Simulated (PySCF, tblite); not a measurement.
# C5H6BF: geometry, infrared bands and NMR shifts

Aim: predict the infrared bands and NMR shifts of C5H6BF (`C=C(C)C#CBF`).

Computed with tblite 0.8.0 and PySCF 2.14.0, with density-fitted response routines of our own, on a single molecule in the gas phase. Atoms are numbered from 0 throughout.

### Step 1. Starting geometry

13 atoms, charge 0, multiplicity 1; geometry from: force field or distance geometry start.

Bonds of the start (Å): C0–C1 1.33, C1–C2 1.47, C1–C3 1.45, C3–C4 1.21, C4–B5 1.55, B5–F6 1.46, C0–H7 1.08, C0–H8 1.08, C2–H9 1.11, C2–H10 1.10, C2–H11 1.12, B5–H12 1.16.

### Step 2. Geometry optimisation with GFN2-xTB

Job settings and geometry (Å):

```
{"job": {"kind": "relax", "xc": "GFN2-xTB", "basis": "xTB"}, "charge": 0, "multiplicity": 1}
C      0.946000     1.790600     0.088600
C     -0.083100     0.944300     0.068700
C     -1.483800     1.372500     0.192300
C      0.185000    -0.473500    -0.054200
C      0.424200    -1.658200    -0.138600
B      0.731400    -3.172100    -0.253400
F      1.830600    -3.783500     0.494800
H      1.936400     1.360600     0.006100
H      0.812200     2.862300     0.180500
H     -1.735000     2.052300    -0.645600
H     -1.724000     1.925900     1.114800
H     -2.199400     0.520900     0.114200
H      0.355000    -3.741800    -1.185900
```

The run is started by

```
$ OMP_NUM_THREADS=1 python probes_run.py task.json out
```

One launch serves the whole session: the jobs run in the order shown.

Output:

```text
step      E/eV     max force
  0    -535.25168    3.419
  1    -535.50686    3.011
  2    -535.49888    4.051
  3    -535.66842    0.726
  4    -535.69891    0.595
  5    -535.73674    0.404
  6    -535.74135    0.241
  7    -535.74622    0.154
  8    -535.74781    0.134
  9    -535.74926    0.097
 10    -535.75029    0.111
 11    -535.75132    0.088
 12    -535.75198    0.076
 13    -535.75255    0.066
 14    -535.75317    0.076
 15    -535.75382    0.067
 16    -535.75445    0.071
 17    -535.75509    0.073
 18    -535.75568    0.069
 19    -535.75615    0.058
 20    -535.75651    0.048
 21    -535.75682    0.047
 22    -535.75714    0.048
 23    -535.75741    0.041
 24    -535.75762    0.040
 25    -535.75783    0.047
 26    -535.75811    0.052
 27    -535.75848    0.068
 28    -535.75890    0.066
 29    -535.75931    0.052
 30    -535.75978    0.066
 31    -535.76034    0.087
 32    -535.76094    0.088
 33    -535.76142    0.059
 34    -535.76173    0.044
 35    -535.76199    0.053
 36    -535.76222    0.053
 37    -535.76236    0.033
 38    -535.76245    0.021
 39    -535.76254    0.029
 40    -535.76269    0.044
 41    -535.76291    0.060
 42    -535.76312    0.048
 43    -535.76323    0.021
 44    -535.76329    0.021
 45    -535.76333    0.025
 46    -535.76338    0.022
 47    -535.76341    0.014
 48    -535.76343    0.014
 49    -535.76345    0.019
 50    -535.76349    0.024
 51    -535.76354    0.029
 52    -535.76362    0.035
 53    -535.76371    0.041
 54    -535.76383    0.046
 55    -535.76398    0.042
 56    -535.76412    0.037
 57    -535.76425    0.027
 58    -535.76434    0.024
 59    -535.76441    0.025
 60    -535.76447    0.019
 61    -535.76450    0.014
 62    -535.76453    0.017
 63    -535.76456    0.021
 64    -535.76461    0.021
 65    -535.76466    0.022
 66    -535.76472    0.020
 67    -535.76477    0.016
 68    -535.76480    0.017
 69    -535.76482    0.014
 70    -535.76485    0.013
 71    -535.76488    0.015
 72    -535.76494    0.026
 73    -535.76502    0.033
 74    -535.76516    0.034
 75    -535.76534    0.036
 76    -535.76562    0.047
 77    -535.76597    0.076
 78    -535.76630    0.047
 79    -535.76668    0.145
 80    -535.76710    0.115
 81    -535.76753    0.042
 82    -535.76785    0.132
 83    -535.76820    0.035
 84    -535.76842    0.052
 85    -535.76864    0.048
 86    -535.76895    0.047
 87    -535.76944    0.079
 88    -535.76937    0.153
 89    -535.76876    0.245
 90    -535.77009    0.044
 91    -535.77029    0.053
 92    -535.77051    0.029
 93    -535.77009    0.230
 94    -535.77075    0.026
 95    -535.77087    0.034
 96    -535.77065    0.205
 97    -535.77111    0.025
 98    -535.77122    0.031
 99    -535.77014    0.292
100    -535.77135    0.020
101    -535.77144    0.022
102    -535.76613    0.542
103    -535.77152    0.014
104    -535.77158    0.012
105    -535.76742    0.497
106    -535.77166    0.009
```

Relaxation path: (not every step is listed) (the energy doesn't fall at every step)

| step | energy from step 0 (eV) | largest force (eV/Å) |
| --- | --- | --- |
| 0 | 0.0000 | 3.4188 |
| 1 | -0.2552 | 3.0107 |
| 2 | -0.2472 | 4.0515 |
| 3 | -0.4167 | 0.7258 |
| 4 | -0.4472 | 0.5951 |
| 5 | -0.4851 | 0.4044 |
| 6 | -0.4897 | 0.2415 |
| 7 | -0.4945 | 0.1541 |
| 8 | -0.4961 | 0.1337 |
| 17 | -0.5034 | 0.0733 |
| 26 | -0.5064 | 0.0520 |
| 35 | -0.5103 | 0.0532 |
| 44 | -0.5116 | 0.0214 |
| 53 | -0.5120 | 0.0414 |
| 62 | -0.5129 | 0.0173 |
| 71 | -0.5132 | 0.0153 |
| 80 | -0.5154 | 0.1153 |
| 89 | -0.5171 | 0.2446 |
| 98 | -0.5195 | 0.0313 |
| 101 | -0.5198 | 0.0216 |
| 102 | -0.5145 | 0.5416 |
| 103 | -0.5198 | 0.0136 |
| 104 | -0.5199 | 0.0117 |
| 105 | -0.5157 | 0.4970 |
| 106 | -0.5200 | 0.0094 |

Close pairs (by a distance rule), those that changed most:

| bond | before (Å) | after (Å) | change (Å) |
| --- | --- | --- | --- |
| B5–F6 | 1.464 | 1.320 | -0.143 |
| C4–B5 | 1.549 | 1.505 | -0.044 |
| C1–C3 | 1.448 | 1.413 | -0.036 |
| C1–C2 | 1.470 | 1.505 | +0.035 |
| C2–H11 | 1.115 | 1.087 | -0.028 |
| B5–H12 | 1.156 | 1.176 | +0.020 |
| C2–H9 | 1.108 | 1.088 | -0.019 |
| C2–H10 | 1.102 | 1.089 | -0.013 |

The final coordinates are the input of the step that follows.

### Step 3. Harmonic vibrations with GFN2-xTB

Job settings and geometry (Å):

```
{"job": {"kind": "ir", "xc": "GFN2-xTB", "basis": "xTB"}, "charge": 0, "multiplicity": 1}
C      0.961672     1.813158     0.192228
C     -0.028186     0.925378     0.081893
C     -1.480907     1.317260     0.070176
C      0.255916    -0.453772    -0.029749
C      0.467952    -1.643486    -0.135267
B      0.736585    -3.118541    -0.266901
F      1.971773    -3.570725    -0.150876
H      1.994199     1.509969     0.203888
H      0.759560     2.868088     0.273071
H     -1.659394     2.083887    -0.681566
H     -1.765625     1.723151     1.040136
H     -2.110991     0.457954    -0.144385
H     -0.106943    -3.911834    -0.470375
```

Output:

```text
mode    cm-1     km/mol
  1    -118.7      0.27
  2      18.8      0.76
  3      79.1      0.09
  4     127.9      0.99
  5     170.9      0.93
  6     293.6      0.03
  7     333.4      0.32
  8     464.8      9.47
  9     512.9      0.77
 10     521.9      1.57
 11     698.0     19.25
 12     699.3     31.34
 13     718.0     97.54
 14     893.2     23.47
 15     934.8      7.17
 16    1003.1      6.68
 17    1025.6     25.68
 18    1030.3      6.69
 19    1057.6     35.56
 20    1244.4    250.90
 21    1329.0    315.96
 22    1393.2     11.24
 23    1402.0      1.43
 24    1476.8      2.37
 25    1479.2      4.92
 26    1653.9      9.83
 27    2274.7    217.05
 28    2598.2    161.90
 29    3014.5     21.72
 30    3028.7     20.27
 31    3053.0     14.75
 32    3107.3     11.83
 33    3139.6     28.72
```

Which atoms move in the most intense modes:

| cm⁻¹ | km/mol | atoms |
| --- | --- | --- |
| 699 | 31.3 | B5 36 %, C2 12 %, C1 12 % |
| 718 | 97.5 | H12 44 %, B5 33 % |
| 1058 | 35.6 | B5 23 %, H12 20 %, F6 17 % |
| 1244 | 250.9 | B5 44 %, C1 22 %, F6 15 % |
| 1329 | 316.0 | C1 36 %, B5 26 %, C4 10 % |
| 2275 | 217.1 | C3 51 %, C4 47 % |
| 2598 | 161.9 | H12 92 % |
| 3140 | 28.7 | H7 63 %, H8 28 % |

### Step 4. Nuclear shieldings: PBE0/pcSseg-1

Settings changed since step 3:

```diff
@@ -1,2 +1,2 @@
-{"job": {"kind": "ir", "xc": "GFN2-xTB", "basis": "xTB"}, "charge": 0, "multiplicity": 1}
+{"job": {"kind": "nmr", "xc": "PBE0", "basis": "pcSseg-1"}, "charge": 0, "multiplicity": 1}
 C      0.961672     1.813158     0.192228
```

Method: GIAO PBE0/pcSseg-1 NMR shielding, non-relativistic, gas phase.

Output:

```text
coarse grid: 11328 points
cycle   1  E = -318.3029383020  dE =  8.387e-01  |g| = 5.342e-01  |ddm| = 3.580e+00
cycle   2  E = -318.2711378616  dE =  3.180e-02  |g| = 7.227e-01  |ddm| = 9.215e-01
cycle   3  E = -318.3576279417  dE = -8.649e-02  |g| = 1.194e-01  |ddm| = 5.131e-01
cycle   4  E = -318.3603609012  dE = -2.733e-03  |g| = 5.456e-02  |ddm| = 1.374e-01
cycle   5  E = -318.3610302459  dE = -6.693e-04  |g| = 2.438e-02  |ddm| = 5.280e-02
cycle   6  E = -318.3611610372  dE = -1.308e-04  |g| = 2.319e-03  |ddm| = 1.977e-02
cycle   7  E = -318.3611621064  dE = -1.069e-06  |g| = 1.178e-03  |ddm| = 3.006e-03
final grid: 111088 points
cycle   8  E = -318.4078322273  dE = -4.258e-05  |g| = 6.013e-03  |ddm| = 5.672e-02
cycle   9  E = -318.4078299581  dE =  2.269e-06  |g| = 6.737e-03  |ddm| = 1.386e-02
cycle  10  E = -318.4078410486  dE = -1.109e-05  |g| = 1.670e-03  |ddm| = 7.551e-03
cycle  11  E = -318.4078417052  dE = -6.566e-07  |g| = 3.983e-04  |ddm| = 1.466e-03
cycle  12  E = -318.4078417352  dE = -2.996e-08  |g| = 1.764e-04  |ddm| = 3.860e-04
cycle  13  E = -318.4078417426  dE = -7.475e-09  |g| = 5.475e-05  |ddm| = 1.759e-04
cycle  14  E = -318.4078417435  dE = -8.888e-10  |g| = 1.152e-05  |ddm| = 6.496e-05
converged SCF energy = -318.4078417435

GIAO shielding tensors (ppm)
atom      isotropic    diamagn.    paramagn.     s11        s22        s33       span
  0 C       44.279     252.112    -207.833    -82.478     59.239    156.076    238.554
  1 C       53.769     263.528    -209.760    -60.315     61.795    159.826    220.141
  2 C      164.395     246.302     -81.907    146.054    156.708    190.423     44.369
  3 C       68.258     255.542    -187.284    -19.387    -16.555    240.715    260.102
  4 C       83.553     260.439    -176.887     16.637     18.438    215.583    198.946
  5 B       61.786     194.465    -132.679     21.665     67.157     96.535     74.871
  6 F      183.742     466.713    -282.971    -29.653     85.761    495.118    524.770
  7 H       25.287      31.355      -6.068     21.231     24.726     29.905      8.674
  8 H       25.589      30.154      -4.565     21.655     25.179     29.934      8.279
  9 H       29.466      28.593       0.874     25.611     27.944     34.844      9.233
 10 H       29.402      28.444       0.958     25.713     27.665     34.826      9.113
 11 H       29.820      29.772       0.048     25.601     29.596     34.263      8.662
 12 H       26.763      29.241      -2.478     24.800     26.177     29.313      4.512
```

Wall time 16 s (1 thread of Arm Neoverse V1, shared host); peak memory 0.7 GiB.

Shifts follow as δ = σ(reference) − σ, with reference shieldings (ppm) from runs at the same level and on the same kind of geometry: 1H TMS 31.72, 13C TMS 186.9, 19F CFCl3 170.9, 11B BF3·OEt2 100.1. The references are single molecules in the gas phase, so shifts against H2O, NH3, PH3, H3PO4 or CFCl3 are not on the usual liquid scales and can be off by tens of ppm. Atoms listed in one row are averaged.

| atoms | environment | σ (ppm) | δ (ppm) | δ scaled to CDCl3 |
| --- | --- | --- | --- | --- |
| C0 | terminal =CH2 carbon | 44.3 | 142.6 | 137.3 |
| C1 | fully substituted alkene carbon | 53.8 | 133.2 | 128.0 |
| C3 | alkyne carbon | 68.3 | 118.7 | 113.9 |
| C4 | alkyne carbon | 83.6 | 103.4 | 99.0 |
| C2 | allylic methyl carbon | 164.4 | 22.5 | 20.1 |
| H7 | hydrogen on a terminal =CH2 carbon | 25.29 | 6.43 | 6.17 |
| H8 | hydrogen on a terminal =CH2 carbon | 25.59 | 6.13 | 5.88 |
| H12 | hydrogen on a boron bonded to C, F | 26.76 | 4.95 | – |
| H9, H10, H11 | hydrogen on an allylic methyl carbon | 29.56 | 2.15 | 2.14 |
| B5 | boron bonded to C, F, H | 61.8 | 38.3 | – |
| F6 | fluorine bonded to B | 183.7 | -12.8 | – |

The scaled column applies a straight-line fit of computed shieldings to shifts measured in CDCl3, and one for carbons that bear F (root-mean-square error 0.16 ppm for H, 1.9 ppm for C).

Charges from the same density, by scheme (e):

| atoms | Mulliken | IAO | Hirshfeld | ESP fit |
| --- | --- | --- | --- | --- |
| C0 | -0.02 | -0.28 | -0.07 | -0.58 |
| C1 | -0.62 | 0.00 | 0.02 | 0.41 |
| C2 | -0.15 | -0.43 | -0.11 | -0.48 |
| C3 | 0.28 | 0.02 | -0.01 | -0.09 |
| C4 | -0.23 | -0.21 | -0.14 | -0.35 |
| B5 | 0.45 | 0.38 | 0.22 | 0.64 |
| F6 | -0.28 | -0.30 | -0.13 | -0.28 |

Mayer bond orders: C0–C1 1.93, C1–C2 1.07, C1–C3 1.03, C3–C4 2.30, C4–B5 1.11, B5–F6 1.15.

### Step 5. Summary of results

```
                                                              quantity                                 value
                             strongest single infrared mode (GFN2-xTB)                 1329 cm⁻¹, 316 km/mol
                                          zero-point energy (GFN2-xTB)                         58.3 kcal/mol
                                13C shifts against TMS (PBE0/pcSseg-1)  142.6, 133.2, 118.7, 103.4, 22.5 ppm
1H shifts against TMS (PBE0/pcSseg-1, means over atoms taken as alike)            6.43, 6.13, 4.95, 2.15 ppm
                           11B shifts against BF3·OEt2 (PBE0/pcSseg-1)                              38.3 ppm
                              19F shifts against CFCl3 (PBE0/pcSseg-1)                             -12.8 ppm
```

In words: Over 106 steps the energy fell by 0.520 eV; of the close pairs, B5–F6 changed most, 1.464 to 1.320 Å. The lowest mode is imaginary (119i cm⁻¹), so the xTB geometry is not a minimum. The strongest single mode, at 1329 cm⁻¹, is carried by C1, B5, C4. GFN2-xTB is a fitted tight-binding method: band positions and strengths are rough. Its intensities can rank the bands wrongly. C0 (terminal =CH2 carbon) lies farthest downfield among carbon, at 142.6 ppm; the olefinic region. At PBE0/pcSseg-1: The largest span, 525 ppm, is at F6, where the paramagnetic term is -283 ppm.
